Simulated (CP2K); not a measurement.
**CHBClNO (SMILES O=C=NBCl) at MNDO**

Aim: the energy difference between two shapes of CHBClNO at MNDO, from 2 runs. 

The results are computed with CP2K 2026.2.

4 further runs of the same task are left out: 1 that didn't finish, 3 set aside as unsound or not needed.

## Step 1: The structure to begin with

CHBClNO has 6 atoms, charge 0, and is taken as a singlet. As SMILES, `O=C=NBCl`. The coordinates come from a PBE0-D4/def2-TZVP relaxation. This is one conformer, not always the lowest.

Bond lengths: O1–C2 1.158 Å, C2–N3 1.201 Å, N3–B4 1.405 Å, B4–Cl5 1.751 Å, B4–H6 1.188 Å. Angles: O1–C2–N3 175.5°, C2–N3–B4 151.0°, N3–B4–Cl5 120.8°, N3–B4–H6 120.8°, Cl5–B4–H6 118.4°.

## Step 2: Energy and forces at MNDO

Input file job.inp:

```
&GLOBAL
  PROJECT_NAME job
  RUN_TYPE ENERGY_FORCE
  PRINT_LEVEL MEDIUM
&END GLOBAL

&FORCE_EVAL
  METHOD Quickstep
  &DFT
    &QS
      METHOD MNDO
      EPS_DEFAULT 1.0E-10
      &SE
        &COULOMB
          CUTOFF [angstrom] 50
          RC_RANGE [angstrom] 0
        &END COULOMB
        &EXCHANGE
          CUTOFF [angstrom] 50
          RC_RANGE [angstrom] 0
        &END EXCHANGE
      &END SE
    &END QS
    &POISSON
      PERIODIC NONE
      POISSON_SOLVER ANALYTIC
    &END POISSON
    &SCF
      SCF_GUESS ATOMIC
      EPS_SCF 1.0E-07
      MAX_SCF 100
      ADDED_MOS 2
      &DIAGONALIZATION
        ALGORITHM STANDARD
      &END DIAGONALIZATION
      &MIXING
        METHOD DIRECT_P_MIXING
        ALPHA 0.4
      &END MIXING
    &END SCF
    &PRINT
      &MOMENTS
        PERIODIC F
        REFERENCE COM
        MAX_MOMENT 1
      &END MOMENTS
      &MO ON
        ENERGIES T
        OCCUPATION_NUMBERS T
        NDIGITS 6
        &EACH
          QS_SCF 0
        &END EACH
        ADD_LAST NUMERIC
      &END MO
      &HIRSHFELD OFF
      &END HIRSHFELD
    &END PRINT
  &END DFT
  &SUBSYS
    &CELL
      ABC 9.7 12.3 9.9
      PERIODIC NONE
    &END CELL
    &COORD
      UNIT bohr
      O     -1.0888602    -4.8632102    -0.0799354
      C     -0.3938189    -2.8075661     0.2044684
      N      0.4304796    -0.7354814     0.6309796
      B      0.5429183     1.8672384     0.1228322
      Cl    -1.3044779     3.2059204    -2.2739074
      H      1.8929387     3.2125344     1.3080684
    &END COORD
    &TOPOLOGY
      &CENTER_COORDINATES
      &END CENTER_COORDINATES
    &END TOPOLOGY
  &END SUBSYS
  &PRINT
    &FORCES ON
    &END FORCES
  &END PRINT
&END FORCE_EVAL
```

Launch:

```
$ OMP_NUM_THREADS=1 cp2k.psmp job.inp > job.out
```

What it wrote, shortened:

```text
CP2K| version string:                                       CP2K version 2026.2
[...]
 GLOBAL| Method name                                                        CP2K
[...]
 GLOBAL| Run type                                                   ENERGY_FORCE
[...]
                             - Atoms:                                          6
[...]
                             - Spherical basis functions:                     21
[...]
 Number of electrons:                                                         26
[...]
     1 P_Mix/Diag. 0.40E+00    0.0     0.76111603       -34.1467054156 -3.41E+01
[...]
    19 DIIS/Diag.  0.42E-07    0.0     0.00000007       -40.3194778868 -1.14E-13
  *** SCF run converged in    19 steps ***
  Core-core repulsion energy [eV]:                           1543.84699835626452
  Core Hamiltonian energy [eV]:                             -1799.03723748328366
  Two-electron integral energy [eV]:                        -1683.91710109595147
  Electronic energy [eV]:                                   -2640.99578803125905
  Total energy [eV]:                                        -1097.14878967499499
  Atomic reference energy [eV]:                              1094.56955319834583
  Heat of formation [kcal/mol]:                               -59.47861085202589
[...]
 SE_DIPOLE| Moment [Debye]         -0.43716435       0.23574588      -0.54445079
 SE_DIPOLE| Derivative [a.u.]       0.00000000       0.00000000       0.00000000
 ENERGY| Total FORCE_EVAL ( QS ) energy [hartree]            -40.319477886849505
 FORCES| Atomic forces [hartree/bohr]
 FORCES|   Atom     x               y               z               |f|
 FORCES|      1 -2.02807171E-02 -7.17466125E-02 -5.46411857E-03   7.47578791E-02
 FORCES|      2 -5.82750615E-03  1.45249338E-02 -1.00261333E-02   1.85864703E-02
 FORCES|      3  2.68530239E-02  7.04745265E-02  1.30782830E-02   7.65427022E-02
 FORCES|      4  1.65919507E-02 -1.22383929E-02  2.15665445E-02   2.98360005E-02
 FORCES|      5 -1.16361600E-02  7.37193431E-03 -1.48356072E-02   2.02445270E-02
 FORCES|      6 -5.70059130E-03 -8.38638923E-03 -4.31896848E-03   1.10218762E-02
 FORCES| Sum    -1.73472348E-17  8.88178420E-16  2.77555756E-16
 FORCES| Total atomic force                                       9.30698141E-16
[...]
```

Run time: 0.26 s. Hardware: 1 thread of Arm Neoverse V1, shared host.

## Step 3: The distorted shape

Input file run.inp:

```
&global
    project run
    run_type ENERGY_FORCE
    print_level MEDIUM
&end global
&force_eval
    method QUICKSTEP
    &dft
        charge 0
        multiplicity 1
        &qs
            method MNDO
            eps_default 1.0E-10
            &se
                &coulomb
                    cutoff [angstrom] 50
                    rc_range [angstrom] 0
                &end coulomb
                &exchange
                    cutoff [angstrom] 50
                    rc_range [angstrom] 0
                &end exchange
            &end se
        &end qs
        &poisson
            periodic NONE
            poisson_solver ANALYTIC
        &end poisson
        &scf
            scf_guess ATOMIC
            eps_scf 1.0E-07
            max_scf 100
            added_mos 2
            &diagonalization
                algorithm STANDARD
            &end diagonalization
            &mixing
                method DIRECT_P_MIXING
                alpha 0.4
            &end mixing
        &end scf
        &print
            &moments
                periodic F
                reference COM
                max_moment 1
            &end moments
            &mo ON
                energies T
                occupation_numbers T
                ndigits 6
                &each
                    qs_scf 0
                &end each
                add_last NUMERIC
            &end mo
            &hirshfeld OFF
            &end hirshfeld
        &end print
    &end dft
    &subsys
        &cell
            abc [angstrom] 9.7 12.2 9.9
            periodic NONE
        &end cell
        &coord
            UNIT bohr
            O     -1.1012455    -4.8354388    -0.0476249
            C     -0.3842739    -2.7722282     0.2239798
            N      0.4162254    -0.6641631     0.6531612
            B      0.5434153     1.8425945     0.1056451
            Cl    -1.2829955     3.1716483    -2.2876835
            H      1.9224789     3.1910369     1.3722832
        &end coord
        &topology
            &center_coordinates
            &end center_coordinates
        &end topology
    &end subsys
    &print
        &forces ON
        &end forces
    &end print
&end force_eval
```

Launch:

```
$ OMP_NUM_THREADS=1 cp2k.psmp -i run.inp > run.out 2>&1
```

What it wrote, shortened:

```text
CP2K| version string:                                       CP2K version 2026.2
[...]
 GLOBAL| Method name                                                        CP2K
[...]
 GLOBAL| Run type                                                   ENERGY_FORCE
[...]
                             - Atoms:                                          6
[...]
                             - Spherical basis functions:                     21
[...]
 Number of electrons:                                                         26
[...]
     1 P_Mix/Diag. 0.40E+00    0.0     0.75595094       -34.1467171041 -3.41E+01
[...]
    19 DIIS/Diag.  0.37E-07    0.0     0.00000005       -40.3191305225 -1.14E-13
  *** SCF run converged in    19 steps ***
  Core-core repulsion energy [eV]:                           1548.10361654048984
  Core Hamiltonian energy [eV]:                             -1797.68673432066407
  Two-electron integral energy [eV]:                        -1695.11243925923372
  Electronic energy [eV]:                                   -2645.24295395028093
  Total energy [eV]:                                        -1097.13933740979132
  Atomic reference energy [eV]:                              1094.56955319834583
  Heat of formation [kcal/mol]:                               -59.26063642090839
[...]
 SE_DIPOLE| Moment [Debye]         -0.41641626       0.67025618      -0.51616626
 SE_DIPOLE| Derivative [a.u.]       0.00000000       0.00000000       0.00000000
 ENERGY| Total FORCE_EVAL ( QS ) energy [hartree]            -40.319130522479739
 FORCES| Atomic forces [hartree/bohr]
 FORCES|   Atom     x               y               z               |f|
 FORCES|      1 -1.15132362E-02 -4.88529796E-02 -1.79956202E-03   5.02235667E-02
 FORCES|      2 -6.32899684E-03  1.29922521E-02 -8.56433340E-03   1.67988875E-02
 FORCES|      3  1.62288370E-02  5.04407834E-03  1.55322186E-02   2.30231990E-02
 FORCES|      4  3.09147785E-02  3.22580292E-02  3.05213229E-02   5.41096584E-02
 FORCES|      5 -1.45302987E-02  1.23172921E-02 -2.06698007E-02   2.81084672E-02
 FORCES|      6 -1.47710838E-02 -1.37586721E-02 -1.50198453E-02   2.51611154E-02
 FORCES| Sum     7.63278329E-17 -1.05471187E-15 -2.22044605E-16
 FORCES| Total atomic force                                       1.08053083E-15
[...]
```

It took 0.26 s on 1 thread of Arm Neoverse V1, shared host.

## Step 4: Results

Level: MNDO.

| quantity | value |
| --- | --- |
| first shape: total energy | -40.31948 Eh |
| first shape: dipole moment | 0.74 D |
| first shape: HOMO energy | -11.56 eV |
| first shape: LUMO energy | -0.17 eV |
| first shape: HOMO–LUMO gap | 11.39 eV |
| first shape: heat of formation at this unrelaxed shape | -59.5 kcal/mol |
| first shape: largest force on an atom | 3.936 eV/Å |
| distorted shape: total energy | -40.31913 Eh |
| distorted shape: dipole moment | 0.94 D |
| distorted shape: HOMO energy | -11.51 eV |
| distorted shape: LUMO energy | -0.18 eV |
| distorted shape: HOMO–LUMO gap | 11.33 eV |
| distorted shape: heat of formation at this unrelaxed shape | -59.3 kcal/mol |
| distorted shape: largest force on an atom | 2.782 eV/Å |
| energy change with the atoms displaced | 0.009 eV |

What this shows: With the atoms displaced the energy rises by 0.01 eV (0.2 kcal/mol). The first shape isn't relaxed at this level, so the change isn't measured from a minimum. The largest force (first shape) is 3.94 eV/Å: the shape isn't a stationary point for this species at this level.
